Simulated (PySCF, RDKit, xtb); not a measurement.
# Solving GeSiH3F, step by step, part 4 of 4

Given the formula GeSiH3F and nothing else, which arrangement of the atoms is the most stable in the gas at 298.15 K, and what are its properties?

xtb, the unnamed code and PySCF; isolated molecules. Earlier steps stand in the parts before.

**12. Electronic excitations (TD-CAM-B3LYP/def2-SVPD)**

An in-house driver calls PySCF's response routines at TD-CAM-B3LYP/def2-SVPD; it has no typed input.

Standard output:

```text
coarse grid: 26544 points
cycle   1  E = -2467.7659250941  dE = -7.371e-01  |g| = 5.961e-01  |ddm| = 2.527e+00
cycle   2  E = -2467.7329687366  dE =  3.296e-02  |g| = 7.990e-01  |ddm| = 1.195e+00
cycle   3  E = -2467.8268454465  dE = -9.388e-02  |g| = 6.494e-02  |ddm| = 5.444e-01
cycle   4  E = -2467.8274488651  dE = -6.034e-04  |g| = 2.581e-02  |ddm| = 8.889e-02
cycle   5  E = -2467.8275426592  dE = -9.379e-05  |g| = 3.317e-03  |ddm| = 3.607e-02
cycle   6  E = -2467.8275477828  dE = -5.124e-06  |g| = 6.750e-04  |ddm| = 1.213e-02
final grid: 52688 points
cycle   7  E = -2467.8276020308  dE = -3.259e-07  |g| = 5.019e-04  |ddm| = 2.900e-03
cycle   8  E = -2467.8276020655  dE = -3.470e-08  |g| = 5.215e-04  |ddm| = 1.210e-03
cycle   9  E = -2467.8276021126  dE = -4.708e-08  |g| = 8.174e-05  |ddm| = 4.752e-04
cycle  10  E = -2467.8276021150  dE = -2.433e-09  |g| = 2.635e-05  |ddm| = 1.757e-04
cycle  11  E = -2467.8276021155  dE = -5.502e-10  |g| = 1.032e-05  |ddm| = 1.229e-04
converged SCF energy = -2467.8276021155

Static polarisability (au): isotropic 65.037, principal 51.546 58.834 84.730

Singlet excitations
state   eV       nm        f      main configurations
  1   1.9216    645.2   0.00260   H->L 0.99
  2   3.4404    360.4   0.00439   H-1->L 0.99
  3   5.7711    214.8   0.00222   H-2->L 0.49, H->L+1 0.44
  4   5.8266    212.8   0.00381   H-2->L 0.45, H->L+1 0.37, H->L+2 0.10
  5   6.2329    198.9   0.03473   H->L+3 0.88
  6   6.4450    192.4   0.52244   H->L+2 0.81
  7   6.9693    177.9   0.05272   H->L+4 0.90
  8   7.4171    167.2   0.02861   H->L+5 0.95

Triplet excitations (Tamm-Dancoff, eV): 1.0537 2.7361 5.0273
```

Run time: 5.1 s. Hardware: 2 threads of Arm Neoverse V1, shared host; peak memory 0.4 GiB.

The roots found:

```
excited state  energy (eV)  strength
            1        1.922    0.0026
            2        3.440    0.0044
            3        5.771    0.0022
            4        5.827    0.0038
            5        6.233    0.0347
            6        6.445    0.5224
            7        6.969    0.0527
            8        7.417    0.0286
```

**13. NMR shieldings (GIAO PBE0/pcSseg-1)**

An in-house driver calls PySCF's response routines at GIAO PBE0/pcSseg-1; it has no typed input.

Standard output:

```text
coarse grid: 26544 points
cycle   1  E = -2467.3466566813  dE = -7.319e-01  |g| = 9.461e-01  |ddm| = 2.335e+00
cycle   2  E = -2467.2630477411  dE =  8.361e-02  |g| = 1.164e+00  |ddm| = 1.453e+00
cycle   3  E = -2467.4219095122  dE = -1.589e-01  |g| = 1.785e-01  |ddm| = 9.234e-01
cycle   4  E = -2467.4260639941  dE = -4.154e-03  |g| = 5.532e-02  |ddm| = 1.353e-01
cycle   5  E = -2467.4263543845  dE = -2.904e-04  |g| = 3.924e-03  |ddm| = 4.173e-02
cycle   6  E = -2467.4263563601  dE = -1.976e-06  |g| = 1.207e-03  |ddm| = 5.080e-03
final grid: 52688 points
cycle   7  E = -2467.4264164612  dE = -8.568e-08  |g| = 1.124e-03  |ddm| = 3.276e-03
cycle   8  E = -2467.4264164587  dE =  2.517e-09  |g| = 1.160e-03  |ddm| = 2.950e-03
cycle   9  E = -2467.4264167974  dE = -3.387e-07  |g| = 1.998e-04  |ddm| = 1.454e-03
cycle  10  E = -2467.4264168028  dE = -5.429e-09  |g| = 1.205e-05  |ddm| = 1.400e-04
cycle  11  E = -2467.4264168028  dE = -2.910e-11  |g| = 4.642e-06  |ddm| = 2.176e-05
converged SCF energy = -2467.4264168028

GIAO shielding tensors (ppm)
atom      isotropic    diamagn.    paramagn.     s11        s22        s33       span
  0 F      420.125     470.826     -50.701    387.246    424.190    448.940     61.694
  1 Ge   -1045.478    2757.275   -3802.753  -4574.674   -359.754   1797.995   6372.669
  2 Si     311.942     876.005    -564.063    177.605    331.439    426.781    249.176
  3 H       24.966      26.508      -1.542     20.586     24.838     29.475      8.889
  4 H       24.980      26.917      -1.936     20.604     24.854     29.483      8.879
  5 H       13.741      27.704     -13.962     -1.818     18.415     24.627     26.446
```

Wall time 3.6 s (2 threads of Arm Neoverse V1, shared host); peak memory 0.38 GiB.

Isotropic shieldings, averaged over atoms that the bond graph makes equivalent (absolute, not shifts):

```
 atoms  shielding (ppm)
    F1            420.1
   Ge2          -1045.5
   Si3            311.9
H4, H5            24.97
    H6            13.74
```

**14. The cation at the same geometry (PBE0/def2-TZVPD)**

calc.py

```python
from pyscf import gto, dft

mol = gto.M(
    atom='''
F       -1.328974      -0.908487      -0.396581
Ge       0.928112       1.660913      -0.781480
Si       0.003330      -0.540614      -1.270810
H       -0.380859      -0.631031      -2.717690
H        1.025285      -1.600630      -0.984776
H        2.009957       1.258280      -1.892948
''',
    basis='def2-tzvpd',
    verbose=3,
    charge=1,
    spin=1,
    max_memory=3720,
)

mf = dft.UKS(mol)
mf.xc = 'pbe0'
mf = mf.density_fit(auxbasis='def2-universal-jkfit')
mf.grids.level = 3
mf.max_cycle = 100
mf.conv_tol = 1e-09
mf.kernel()
if not mf.converged:
    mf = mf.newton().run(mf.mo_coeff, mf.mo_occ)
for _ in range(3):
    mo, _, stable, _ = mf.stability(return_status=True)
    if stable:
        break
    mf.kernel(mf.make_rdm1(mo, mf.mo_occ))

e_tot = mf.e_tot
print(f'total energy: {e_tot:.8f} hartree')
```

Command:

```console
$ OMP_NUM_THREADS=2 python calc.py
```

Standard output:

```text
WARN: HOMO -0.22506241966807 >= LUMO -0.225062419668063

converged SCF energy = -2467.39827820856  <S^2> = 0.75673295  2S+1 = 2.0067216
<class 'pyscf.df.df_jk.DFUKS'> wavefunction is stable in the internal stability analysis
total energy: -2467.39827821 hartree
```

Wall time 3.6 min (2 threads of Arm Neoverse V1, shared host); peak memory 0.7 GiB.

**15. The anion at the same geometry (PBE0/def2-TZVPD)**

start.xyz

```xyz
6

F     -1.328974    -0.908487    -0.396581
Ge     0.928112     1.660913    -0.781480
Si     0.003330    -0.540614    -1.270810
H     -0.380859    -0.631031    -2.717690
H      1.025285    -1.600630    -0.984776
H      2.009957     1.258280    -1.892948
```

job.py

```python
from pyscf import gto, dft

system = gto.M(
    atom='start.xyz',
    basis='def2-tzvpd',
    spin=1,
    max_memory=3720,
    charge=-1,
    verbose=3,
)

myscf = dft.UKS(system)
myscf.xc = 'pbe0'
myscf = myscf.density_fit(auxbasis='def2-universal-jkfit')
myscf.conv_tol = 1e-09
myscf.grids.level = 3
myscf.max_cycle = 100
myscf.kernel()
if not myscf.converged:
    myscf = myscf.newton().run(myscf.mo_coeff, myscf.mo_occ)
for _ in range(3):
    mo, _, stable, _ = myscf.stability(return_status=True)
    if stable:
        break
    myscf.kernel(myscf.make_rdm1(mo, myscf.mo_occ))

energy = myscf.e_tot
print('Final energy', energy)
```

Command:

```console
$ OMP_NUM_THREADS=2 python job.py
```

Standard output:

```text
WARN: HOMO -0.13630327680449 >= LUMO -0.136303276804476

converged SCF energy = -2467.78866860535  <S^2> = 0.75516383  2S+1 = 2.0051572
<class 'pyscf.df.df_jk.DFUKS'> wavefunction is stable in the internal stability analysis
Final energy -2467.7886686053525
```

It took 2.8 min on 2 threads of Arm Neoverse V1, shared host; peak memory 0.72 GiB.

**16. The triplet at the same geometry (PBE0/def2-TZVPD)**

geometry.xyz

```xyz
6

F     -1.328974    -0.908487    -0.396581
Ge     0.928112     1.660913    -0.781480
Si     0.003330    -0.540614    -1.270810
H     -0.380859    -0.631031    -2.717690
H      1.025285    -1.600630    -0.984776
H      2.009957     1.258280    -1.892948
```

calc.py

```python
from pyscf import gto, dft

system = gto.Mole()
system.atom = 'geometry.xyz'
system.max_memory = 3720
system.charge = 0
system.verbose = 3
system.spin = 2
system.basis = 'def2-tzvpd'
system.build()

calc0 = dft.UKS(system, xc='pbe0')
calc0 = calc0.density_fit(auxbasis='def2-universal-jkfit')
calc0.conv_tol = 1e-09
calc0.max_cycle = 100
calc0.grids.level = 3
calc0.kernel()
if not calc0.converged:
    calc0 = calc0.newton().run(calc0.mo_coeff, calc0.mo_occ)
for _ in range(3):
    mo, _, stable, _ = calc0.stability(return_status=True)
    if stable:
        break
    calc0.kernel(calc0.make_rdm1(mo, calc0.mo_occ))

energy = calc0.e_tot
print(f'total energy: {energy:.8f} hartree')
```

Command:

```console
$ OMP_NUM_THREADS=2 python calc.py
```

Standard output:

```text
WARN: HOMO -0.13630327680449 >= LUMO -0.225062419668063

converged SCF energy = -2467.68697659828  <S^2> = 2.0059644  2S+1 = 3.0039736
<class 'pyscf.df.df_jk.DFUKS'> wavefunction is stable in the internal stability analysis
total energy: -2467.68697660 hartree
```

Wall time 3.6 min (2 threads of Arm Neoverse V1, shared host); peak memory 0.7 GiB.

**17. Stability of the closed-shell solution (PBE0/def2-SVP)**

input.py

```python
from pyscf import gto, dft

system = gto.Mole()
system.atom = '''
F     -1.328974    -0.908487    -0.396581
Ge     0.928112     1.660913    -0.781480
Si     0.003330    -0.540614    -1.270810
H     -0.380859    -0.631031    -2.717690
H      1.025285    -1.600630    -0.984776
H      2.009957     1.258280    -1.892948
'''
system.verbose = 3
system.max_memory = 3720
system.basis = 'def2-svp'
system.spin = 0
system.build()

ks = dft.RKS(system, xc='pbe0')
ks = ks.density_fit(auxbasis='def2-universal-jkfit')
ks.max_cycle = 100
ks.grids.level = 3
ks.kernel()
if not ks.converged:
    ks = ks.newton().run(ks.mo_coeff, ks.mo_occ)

energy = ks.e_tot
print('E(%s) = %.9f' % ('PBE0', energy))
mo_i, mo_e, stable_i, stable_e = ks.stability(internal=True, external=True, return_status=True)
print('stable: internal', stable_i, 'external', stable_e)
```

Command:

```console
$ OMP_NUM_THREADS=2 python input.py
```

Standard output:

```text
converged SCF energy = -2467.22957424191
E(PBE0) = -2467.229574242
<class 'pyscf.df.df_jk.DFRKS'> wavefunction is stable in the internal stability analysis
<class 'pyscf.df.df_jk.DFRKS'> wavefunction is stable in the real -> complex stability analysis
<class 'pyscf.df.df_jk.DFRKS'> wavefunction is stable in the RHF/RKS -> UHF/UKS stability analysis
stable: internal True external True
```

Wall time 32 s (2 threads of Arm Neoverse V1, shared host); peak memory 0.47 GiB.

**18. What came out**

This closing draws on all 4 parts.

| quantity | value |
| --- | --- |
| lowest structure found | F[SiH2][GeH], singlet |
| next finalist | [F][SiH]1[H][GeH]1 ‡, singlet, 1.2 kcal/mol higher in G |
| share at equilibrium, among the finalists | 87.8 % |
| funnel | 17 starts, 10 minima at GFN2-xTB from these starts (12 with those found later), 9 screening runs, 4 relaxed, 3 ranked |
| lowest excitation (TD-CAM-B3LYP/def2-SVPD) | 1.92 eV (f = 0.003) |
| strongest of the states computed, same level | 6.45 eV (f = 0.522) |
| lowest triplet excitation, same level, Tamm-Dancoff | 1.05 eV |

**Reading.** The lowest structure found is `F[SiH2][GeH]`. Its margin of 1.2 kcal/mol is inside the likely error of CCSD(T)/def2-SVP + MP2/def2-TZVPP - MP2/def2-SVP with harmonic terms (about 1.5 kcal/mol), so the order of the first two is not settled. HF/def2-SVP and MP2/def2-SVP already put its bonding pattern lowest among the structures in one piece; PBE0-D4/def2-SVP favours the singlet [F][SiH]1[H][GeH]1 ‡. The search is not exhaustive (a finite list of starts, one conformer a finalist), so a lower isomer can't be ruled out. Patterns outside the rules of the enumeration were met only by chance. The lowest isomer need not be the one that is made and kept in a bottle, which depends on barriers.

‡ marks the bonded skeleton alone, with all bonds drawn single: no Lewis structure was assigned that passes a check against the bond lengths.
